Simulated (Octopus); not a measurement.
# SVWN5 (scalar, in the pseudopotentials, sg15 potentials, pseudopotentials sg15, grid spacing 0.17 angstrom) run of H2Te (hydrogen telluride)

Aim: the vertical singlet–triplet gap of H2Te (hydrogen telluride) at SVWN5 (scalar, in the pseudopotentials, sg15 potentials, pseudopotentials sg15, grid spacing 0.17 angstrom), from 2 runs. 

Program for the calculation: Octopus 16.4.

## (1) Starting point

The species is H2Te (3 atoms), typed as a singlet with charge 0. As SMILES, `[TeH2]`. The shape is that of a PBE0-D4/def2-TZVP optimisation.

Bond lengths: Te1–H2 1.656 Å, Te1–H3 1.656 Å. Angles: H2–Te1–H3 90.4°.

## (2) Energy and forces at SVWN5 (scalar, in the pseudopotentials, sg15 potentials, pseudopotentials sg15, grid spacing 0.17 angstrom)

geometry.xyz

```xyz
3

Te     0.582633    -0.442367     0.263400
H      0.255333     1.180833     0.270500
H     -0.837967    -0.738467    -0.533900
```

Launch:

```bash
$ OMP_NUM_THREADS=1 octopus > gs.log
```

Standard output:

```text
Version                : 16.4
[... 59 lines left out ...]
** Warning:
[... 56 lines left out ...]
** Warning:
[... 11 lines left out ...]
Converged eigenvectors: 0
#  State  Eigenvalue [eV]  Occupation    Error
[... 9 lines left out ...]
Converged eigenvectors: 0
#  State  Eigenvalue [eV]  Occupation    Error
[... 79 lines left out ...]
Converged eigenvectors: 0
#  State  Eigenvalue [eV]  Occupation    Error
[... 9 lines left out ...]
Converged eigenvectors: 0
#  State  Eigenvalue [eV]  Occupation    Error
[... 6 lines left out ...]
Info: SCF converged in   27 iterations
** Warning:
**   Some of the states are not fully converged!
[... 1 line left out ...]
Octopus emitted 3 warnings.
```

Wall time 22 s (1 thread of Arm Neoverse V2, shared host); peak memory 0.14 GiB.

## (3) The triplet

geometry.xyz is that of step 2.

Launch:

```bash
$ OMP_NUM_THREADS=1 octopus > gs.log
```

Standard output:

```text
Version                : 16.4
[... 58 lines left out ...]
** Warning:
[... 47 lines left out ...]
** Warning:
[... 13 lines left out ...]
** Warning:
[... 19 lines left out ...]
Converged eigenvectors: 0
#  State  Spin  Eigenvalue [eV]  Occupation    Error
[... 16 lines left out ...]
Converged eigenvectors: 0
#  State  Spin  Eigenvalue [eV]  Occupation    Error
[... 76 lines left out ...]
 etot  = -2.40043008E+03 abs_ev   =  5.70E-05 rel_ev   =  1.14E-07
 ediff =        2.80E-06 abs_dens =  5.39E-06 rel_dens =  2.99E-07
Converged eigenvectors: 0
#  State  Spin  Eigenvalue [eV]  Occupation    Error
      1    up      -42.188459    1.000000   ( 1.4E-07)
      2    up      -42.088764    1.000000   ( 1.4E-07)
      3    up      -42.043050    1.000000   ( 1.7E-07)
[... 16 lines of this table left out ...]
     10    dn       -1.314537    0.000000   ( 2.5E-06)
                                                                    ^
Total Magnetic Moment:
 mz =   2.000000
Local Magnetic Moments (sphere radius [A] =   0.828):
 Ion                    mz
   1        Te       0.144674
   2         H       0.120287
   3         H       0.118424
*********************** SCF CYCLE ITER #   38 ************************
 etot  = -2.40043007E+03 abs_ev   =  1.54E-05 rel_ev   =  3.09E-08
 ediff =        4.29E-07 abs_dens =  4.68E-06 rel_dens =  2.60E-07
Converged eigenvectors: 2
#  State  Spin  Eigenvalue [eV]  Occupation    Error
      1    up      -42.188459    1.000000   ( 3.2E-08)
      2    up      -42.088764    1.000000   ( 2.6E-08)
      3    up      -42.043049    1.000000   ( 1.5E-07)
[... 16 lines of this table left out ...]
     10    dn       -1.314536    0.000000   ( 1.6E-06)
                                                                    ^
Total Magnetic Moment:
 mz =   2.000000
Local Magnetic Moments (sphere radius [A] =   0.828):
 Ion                    mz
   1        Te       0.144674
   2         H       0.120287
   3         H       0.118424
Info: SCF converged in   38 iterations
** Warning:
**   Some of the states are not fully converged!
Info: Number of matrix-vector products:       8490
Octopus emitted 4 warnings.
```

Wall time 77 s (1 thread of Arm Neoverse V2, shared host); peak memory 0.19 GiB.

## (4) Results

Level: SVWN5 (scalar, in the pseudopotentials, sg15 potentials, pseudopotentials sg15, grid spacing 0.17 angstrom).

| quantity | value |
| --- | --- |
| singlet: total energy | -88.36174 Eh |
| singlet: dipole moment | 0.30 D |
| singlet: HOMO energy | -5.70 eV |
| singlet: largest force on an atom | 0.332 eV/Å |
| triplet: total energy | -88.21418 Eh |
| triplet: dipole moment | 0.06 D |
| triplet: HOMO energy (highest over α and β) | -2.19 eV |
| triplet: largest force on an atom | 4.343 eV/Å |
| vertical energy of the triplet above the singlet | 4.015 eV |

At this shape the triplet lies 4.02 eV (387 kJ/mol) above the singlet. The largest force (singlet) is 0.33 eV/Å: the shape isn't a stationary point for this species at this level.
